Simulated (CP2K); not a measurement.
# PM3 run of BSiPN2H6O (SMILES NP1BO[SiH2]N1)

What is the energy difference between two shapes of BSiPN2H6O at PM3? 

The calculation is run with CP2K 2026.2.

6 further runs of the same task are left out: 6 set aside as unsound or not needed.

### 1 The structure to begin with

The species is BSiPN2H6O (12 atoms), meant as a singlet with charge 0. SMILES: `NP1BO[SiH2]N1`. Geometry: a rough force-field guess. This is one conformer, not always the lowest.

Bond lengths: N1–P2 1.830 Å, P2–B3 1.896 Å, B3–O4 1.506 Å, O4–Si5 1.751 Å, P2–N6 1.814 Å, Si5–N6 1.797 Å, N1–H7 1.062 Å, N1–H8 0.986 Å, B3–H9 1.248 Å, Si5–H10 1.490 Å, Si5–H11 1.429 Å, N6–H12 1.035 Å. Some angles: N1–P2–B3 92.7°, N1–P2–N6 95.7°, B3–P2–N6 92.6°, P2–B3–O4 120.1°, B3–O4–Si5 97.3°, O4–Si5–N6 109.9°, P2–N6–Si5 107.3°, P2–N1–H7 102.6°, P2–N1–H8 106.5°, P2–B3–H9 117.4°.

### 2 A single-point energy at PM3

molecule.xyz

```xyz
12

N     -0.830500    -1.917200     0.028100
P     -0.961500    -0.349600     0.962400
B      0.919700    -0.198000     1.148300
O      1.787200    -0.022400    -0.070200
Si     0.722900     1.055500    -0.947900
N     -0.985900     0.727900    -0.497100
H     -1.795800    -2.010400    -0.405000
H     -0.705400    -2.631400     0.695600
H      1.352600     0.342500     2.186100
H      1.062100     2.444800    -0.528000
H      0.902700     0.875600    -2.354500
H     -1.391200     1.627500    -0.183900
```

qs.inp

```
&FORCE_EVAL
 METHOD QUICKSTEP
 &DFT
  CHARGE 0
  MULTIPLICITY 1
  # Quickstep
  &QS
   METHOD PM3
   EPS_DEFAULT 1.0E-10
   &SE
    &COULOMB
     CUTOFF [angstrom] 50
     RC_RANGE [angstrom] 0
    &END COULOMB
    &EXCHANGE
     CUTOFF [angstrom] 50
     RC_RANGE [angstrom] 0
    &END EXCHANGE
   &END SE
  &END QS
  &POISSON
   PERIODIC NONE
   POISSON_SOLVER ANALYTIC
  &END POISSON
  &SCF
   SCF_GUESS ATOMIC
   EPS_SCF 1.0E-06
   MAX_SCF 100
   &DIAGONALIZATION
    ALGORITHM STANDARD
   &END DIAGONALIZATION
   &MIXING
    METHOD DIRECT_P_MIXING
    ALPHA 0.4
   &END MIXING
  &END SCF
  &PRINT
   &MOMENTS
    PERIODIC F
    REFERENCE COM
    MAX_MOMENT 1
   &END MOMENTS
   &MO ON
    ENERGIES T
    OCCUPATION_NUMBERS T
    NDIGITS 6
    &EACH
     QS_SCF 0
    &END EACH
    ADD_LAST NUMERIC
   &END MO
   &HIRSHFELD OFF
   &END HIRSHFELD
  &END PRINT
 &END DFT
 &SUBSYS
  # box in angstrom
  &CELL
   ABC [angstrom] 11.6 13.1 12.5
   PERIODIC NONE
  &END CELL
  &TOPOLOGY
   COORD_FILE_NAME molecule.xyz
   COORD_FILE_FORMAT XYZ
   &CENTER_COORDINATES
   &END CENTER_COORDINATES
  &END TOPOLOGY
 &END SUBSYS
&END FORCE_EVAL

&GLOBAL
 PROJECT_NAME qs
 RUN_TYPE ENERGY
 PRINT_LEVEL MEDIUM
&END GLOBAL
```

Launch:

```console
$ OMP_NUM_THREADS=1 cp2k.psmp qs.inp > qs.out
```

What it wrote:

```text
CP2K| version string:                                       CP2K version 2026.2
[...]
 GLOBAL| Method name                                                        CP2K
[...]
 GLOBAL| Run type                                                         ENERGY
[...]
                             - Atoms:                                         12
[...]
                             - Spherical basis functions:                     30
[...]
 Number of electrons:                                                         34
[...]
     1 P_Mix/Diag. 0.40E+00    0.0     0.86763189       -28.3195238037 -2.83E+01
[...]
    23 DIIS/Diag.  0.13E-06    0.0     0.00000047       -35.4628564285 -1.49E-12
  *** SCF run converged in    23 steps ***
  Core-core repulsion energy [eV]:                           2540.26097476152972
  Core Hamiltonian energy [eV]:                             -1504.83812097160421
  Two-electron integral energy [eV]:                        -4000.83250543188342
  Electronic energy [eV]:                                   -3505.25437368754547
  Total energy [eV]:                                         -964.99339892601620
  Atomic reference energy [eV]:                               960.66782050472784
  Heat of formation [kcal/mol]:                               -99.75021598794098
[...]
 SE_DIPOLE| Moment [Debye]          0.74199849      -0.42689454      -1.32520709
 SE_DIPOLE| Derivative [a.u.]       0.00000000       0.00000000       0.00000000
 ENERGY| Total FORCE_EVAL ( QS ) energy [hartree]            -35.462856428505795
[...]
```

Wall time 1.1 s (1 thread of AMD EPYC 7R43 (Zen 3), shared host); peak memory 0.18 GiB.

### 3 The distorted shape, same level

molecule.xyz

```xyz
12

N     -0.857684    -1.920578     0.045976
P     -0.942474    -0.349912     0.967689
B      0.931038    -0.215681     1.114094
O      1.796466    -0.021833    -0.052589
Si     0.691993     1.066895    -0.917750
N     -1.030630     0.704661    -0.524922
H     -1.805616    -2.005418    -0.406861
H     -0.739252    -2.656185     0.677928
H      1.361839     0.368504     2.203010
H      1.040543     2.487234    -0.544530
H      0.889087     0.877232    -2.345036
H     -1.371242     1.662238    -0.186291
```

calc.inp

```
&GLOBAL
   PROJECT_NAME calc
   RUN_TYPE ENERGY
   PRINT_LEVEL MEDIUM
&END

&FORCE_EVAL
   METHOD QUICKSTEP
   &DFT
      CHARGE 0
      MULTIPLICITY 1
      ! Quickstep
      &QS
         METHOD PM3
         EPS_DEFAULT 1.0E-10
         &SE
            &COULOMB
               CUTOFF [angstrom] 50
               RC_RANGE [angstrom] 0
            &END
            &EXCHANGE
               CUTOFF [angstrom] 50
               RC_RANGE [angstrom] 0
            &END
         &END
      &END
      &POISSON
         PERIODIC NONE
         POISSON_SOLVER ANALYTIC
      &END
      ! self-consistent field
      &SCF
         SCF_GUESS ATOMIC
         EPS_SCF 1.0E-06
         MAX_SCF 100
         &DIAGONALIZATION
            ALGORITHM STANDARD
         &END
         &MIXING
            METHOD DIRECT_P_MIXING
            ALPHA 0.4
         &END
      &END
      &PRINT
         &MOMENTS
            PERIODIC F
            REFERENCE COM
            MAX_MOMENT 1
         &END
         &MO ON
            ENERGIES T
            OCCUPATION_NUMBERS T
            NDIGITS 6
            &EACH
               QS_SCF 0
            &END
            ADD_LAST NUMERIC
         &END
         &HIRSHFELD OFF
         &END
      &END
   &END
   ! structure
   &SUBSYS
      &CELL
         ABC [angstrom] 11.6 13.1 12.5
         PERIODIC NONE
      &END
      &TOPOLOGY
         COORD_FILE_NAME molecule.xyz
         COORD_FILE_FORMAT XYZ
         &CENTER_COORDINATES
         &END
      &END
   &END
&END
```

Launch:

```console
$ OMP_NUM_THREADS=1 cp2k.psmp calc.inp > calc.out
```

What it wrote:

```text
CP2K| version string:                                       CP2K version 2026.2
[...]
 GLOBAL| Method name                                                        CP2K
[...]
 GLOBAL| Run type                                                         ENERGY
[...]
                             - Atoms:                                         12
[...]
                             - Spherical basis functions:                     30
[...]
 Number of electrons:                                                         34
[...]
     1 P_Mix/Diag. 0.40E+00    0.0     0.86243921       -28.3280061626 -2.83E+01
[...]
    23 DIIS/Diag.  0.16E-06    0.0     0.00000054       -35.4569243690 -2.14E-12
  *** SCF run converged in    23 steps ***
  Core-core repulsion energy [eV]:                           2534.78236153341641
  Core Hamiltonian energy [eV]:                             -1503.80691874767149
  Two-electron integral energy [eV]:                        -3991.61484432873658
  Electronic energy [eV]:                                   -3499.61434091203955
  Total energy [eV]:                                         -964.83197937862349
  Atomic reference energy [eV]:                               960.66782050472784
  Heat of formation [kcal/mol]:                               -96.02779249935926
[...]
 SE_DIPOLE| Moment [Debye]          0.63933799      -0.44155411      -1.29537345
 SE_DIPOLE| Derivative [a.u.]       0.00000000       0.00000000       0.00000000
 ENERGY| Total FORCE_EVAL ( QS ) energy [hartree]            -35.456924369032315
[...]
```

It took 1.1 s on 1 thread of AMD EPYC 7R43 (Zen 3), shared host; peak memory 0.18 GiB.

### 4 What came out

At PM3:

```
                              quantity           value
             first shape: total energy    -35.46286 Eh
            first shape: dipole moment          1.58 D
              first shape: HOMO energy        -8.67 eV
        first shape: heat of formation  -99.8 kcal/mol
         distorted shape: total energy    -35.45692 Eh
        distorted shape: dipole moment          1.51 D
          distorted shape: HOMO energy        -8.61 eV
    distorted shape: heat of formation  -96.0 kcal/mol
energy change with the atoms displaced        0.161 eV
```

What this shows: With the atoms displaced the energy rises by 0.16 eV (15.6 kJ/mol). The first shape isn't relaxed at this level, so the change isn't measured from a minimum.
